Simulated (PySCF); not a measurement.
# triplet BBr2Cl: levels of theory compared

We compute a comparison of 5 runs (UBHLYP/6-31G*, UM06-L/6-31G*, UPBE/6-31G*, UTPSS/6-31G*, USCS-MP2/6-31G*) of triplet BBr2Cl. 

Program for the calculation: PySCF 2.14.0.

1 further run of the same task is left out (set aside as unsound or not needed).

## 1. The structure to begin with

The species is BBr2Cl (4 atoms), meant as a triplet with charge 0. SMILES of the parent species: `ClB(Br)Br`. The coordinates come from a PBE0-D4/def2-TZVP relaxation. That shape belongs to the parent species and isn't relaxed for this state.

Bond lengths: Cl1–B2 1.732 Å, B2–Br3 1.899 Å, B2–Br4 1.899 Å. Angles: Cl1–B2–Br3 120.0°, Cl1–B2–Br4 120.0°, Br3–B2–Br4 119.9°.

## 2. The energy at UBHLYP/6-31G(d) (spherical functions) (run 1)

Contents of run.py:

```python
from pyscf import gto, dft

mol = gto.M(
    atom='Cl -0.203300 -1.644940 0.633550; B -0.004820 -0.039040 0.015030; Br 1.283490 1.123730 0.785650; Br -1.075360 0.560270 -1.434250',
    basis='6-31g*',
    max_memory=1860,
    spin=2,
    verbose=3,
)

mf = dft.UKS(mol)
mf.xc = 'bhandhlyp'
mf.conv_tol = 1e-10
mf.grids.level = 5
mf.kernel()
if not mf.converged:
    mf = mf.newton().run(mf.mo_coeff, mf.mo_occ)

e_tot = mf.e_tot
print('E = %.10f Eh' % e_tot)
```

Command:

```console
OMP_NUM_THREADS=1 python run.py
```

Standard output:

```text
WARN: HOMO -0.0471872205116393 >= LUMO -0.345998163118178

WARN: HOMO -0.173943252116 >= LUMO -0.251255336242079

WARN: HOMO -0.165446026791933 >= LUMO -0.237247266873386

WARN: HOMO -0.170002445022909 >= LUMO -0.234494685060649

WARN: HOMO -0.171504350481386 >= LUMO -0.234641494055865

WARN: HOMO -0.17151633918915 >= LUMO -0.234567044044036

WARN: HOMO -0.171740455551361 >= LUMO -0.234519105153653

WARN: HOMO -0.171651835428067 >= LUMO -0.234495183038421

WARN: HOMO -0.171657298352665 >= LUMO -0.234524049115464

WARN: HOMO -0.171634670842712 >= LUMO -0.234512006799763

WARN: HOMO -0.171625762845357 >= LUMO -0.234511951882234

WARN: HOMO -0.171627658892986 >= LUMO -0.234513737430622

WARN: HOMO -0.171626463131475 >= LUMO -0.234512505628945

WARN: HOMO -0.171626550944437 >= LUMO -0.23451264686812

WARN: HOMO -0.171626683205647 >= LUMO -0.234512969707002

converged SCF energy = -5632.60971216084  <S^2> = 2.0117369  2S+1 = 3.0078144
E = -5632.6097121608 Eh
```

Run time: 46 s. Hardware: 1 thread of Arm Neoverse V1, shared host; peak memory 0.53 GiB.

## 3. The energy at UM06-L/6-31G(d) (spherical functions) (run 2)

Contents of run.py:

```python
from pyscf import gto, dft

mol = gto.Mole()
mol.atom = '''
Cl    -0.384181    -3.108486     1.197236
B     -0.009108    -0.073775     0.028403
Br     2.425445     2.123542     1.484663
Br    -2.032136     1.058757    -2.710340
'''
mol.unit = 'bohr'
mol.basis = '6-31g*'
mol.spin = 2
mol.verbose = 3
mol.max_memory = 1860
mol.build()

mf = dft.UKS(mol, xc='m06-l')
mf.conv_tol = 1e-10
mf.grids.level = 5
mf.kernel()
if not mf.converged:
    mf = mf.newton().run(mf.mo_coeff, mf.mo_occ)

e_tot = mf.e_tot
print('E(%s) = %.9f' % ('M06-L', e_tot))
```

Command:

```console
OMP_NUM_THREADS=1 python run.py
```

Standard output:

```text
WARN: HOMO -0.105541018931183 >= LUMO -0.294740390608645

WARN: HOMO -0.0475159167570451 >= LUMO -0.217480709838357

WARN: HOMO -0.083925001792311 >= LUMO -0.258894436628757

WARN: HOMO -0.0982520739902917 >= LUMO -0.266464474154836

WARN: HOMO -0.095825140740347 >= LUMO -0.266744014970985

WARN: HOMO -0.0973430917788809 >= LUMO -0.266523409045394

WARN: HOMO -0.0970767102384711 >= LUMO -0.266323475099994

WARN: HOMO -0.0970238417953473 >= LUMO -0.26630859108195

WARN: HOMO -0.0971571999867979 >= LUMO -0.266401054579376

WARN: HOMO -0.0971590398802853 >= LUMO -0.266386969875192

WARN: HOMO -0.0971588214859533 >= LUMO -0.266386045094105

WARN: HOMO -0.0971620997859155 >= LUMO -0.266388437808965

WARN: HOMO -0.0971628619320404 >= LUMO -0.26638855014502

WARN: HOMO -0.0971630495633384 >= LUMO -0.266388544647992

converged SCF energy = -5632.45564048284  <S^2> = 2.0085953  2S+1 = 3.0057247
E(M06-L) = -5632.455640483
```

Wall time 79 s (1 thread of Arm Neoverse V1, shared host); peak memory 0.53 GiB.

Runs 3 to 4 aren't shown in full; the table further down has their settings and results.

## 4. The energy at USCS-MP2/6-31G(d) (spherical functions) (run 5)

Contents of input.xyz:

```xyz
4
BBr2Cl
Cl    -0.203300    -1.644940     0.633550
B     -0.004820    -0.039040     0.015030
Br     1.283490     1.123730     0.785650
Br    -1.075360     0.560270    -1.434250
```

Contents of calc.py:

```python
from pyscf import gto, mp

molecule = gto.M(
    atom='input.xyz',
    basis='6-31g*',
    max_memory=1860,
    spin=2,
    verbose=3,
)

mf = molecule.UHF()
mf.conv_tol = 1e-10
mf.kernel()
if not mf.converged:
    mf = mf.newton().run(mf.mo_coeff, mf.mo_occ)

pt = mp.MP2(mf, frozen=24).run()
etot = mf.e_tot + 1.2 * pt.e_corr_os + pt.e_corr_ss / 3
print('E = %.10f Eh' % etot)
```

Command:

```console
OMP_NUM_THREADS=1 python calc.py
```

Standard output:

```text
WARN: HOMO 0.04172752463748 >= LUMO -0.369330160466212

converged SCF energy = -5628.27672729002  <S^2> = 2.0363946  2S+1 = 3.0241657
E(UMP2) = -5628.98335730987  E_corr = -0.706630019847665
E(SCS-UMP2) = -5628.93056232266  E_corr = -0.653835032632537
E = -5628.9305623227 Eh
```

It took 6.3 s on 1 thread of Arm Neoverse V1, shared host; peak memory 0.27 GiB.

## 5. All runs side by side

```
run                                  level  integration grid  frozen core orbitals   energy (Eh)  dipole moment (D) of the reference  HOMO energy (eV)   ⟨S²⟩  wall time
  1    UBHLYP/6-31G* (spherical functions)                 5                     –  -5632.609712                                1.63             -4.67  2.012       46 s
  2    UM06-L/6-31G* (spherical functions)                 5                     –  -5632.455640                                1.36             -2.64  2.009       79 s
  3      UPBE/6-31G* (spherical functions)                 5                     –  -5631.671760                                0.72             -2.58  2.003       41 s
  4     UTPSS/6-31G* (spherical functions)                 5                     –  -5632.511359                                0.73             -2.74  2.005       81 s
  5  USCS-MP2/6-31G* (spherical functions)                 –                    24  -5628.930562                                2.48             -6.44  2.036      6.3 s
```

## 6. What came out

| quantity | value |
| --- | --- |
| run 5: total energy | -5628.93056 Eh |
| run 5: dipole moment (Hartree–Fock density) | 2.48 D |
| run 5: HOMO energy (Hartree–Fock orbitals) (highest over α and β) | -6.44 eV |
| run 5: LUMO energy (Hartree–Fock orbitals) (lowest over α and β) | -4.23 eV |
| run 5: correlation energy (24 core orbitals frozen) | -653.8 mEh |
| run 5: ⟨S²⟩ of the reference determinant | 2.036 |

**Reading.** Over runs 1, 2, 3, 4 the dipole moment (its size) runs from 0.72 D (UPBE/6-31G*) to 1.63 D (UBHLYP/6-31G*). Totals of different functionals can't be ranked against each other. All runs together took 4.2 min, the longest 81 s.
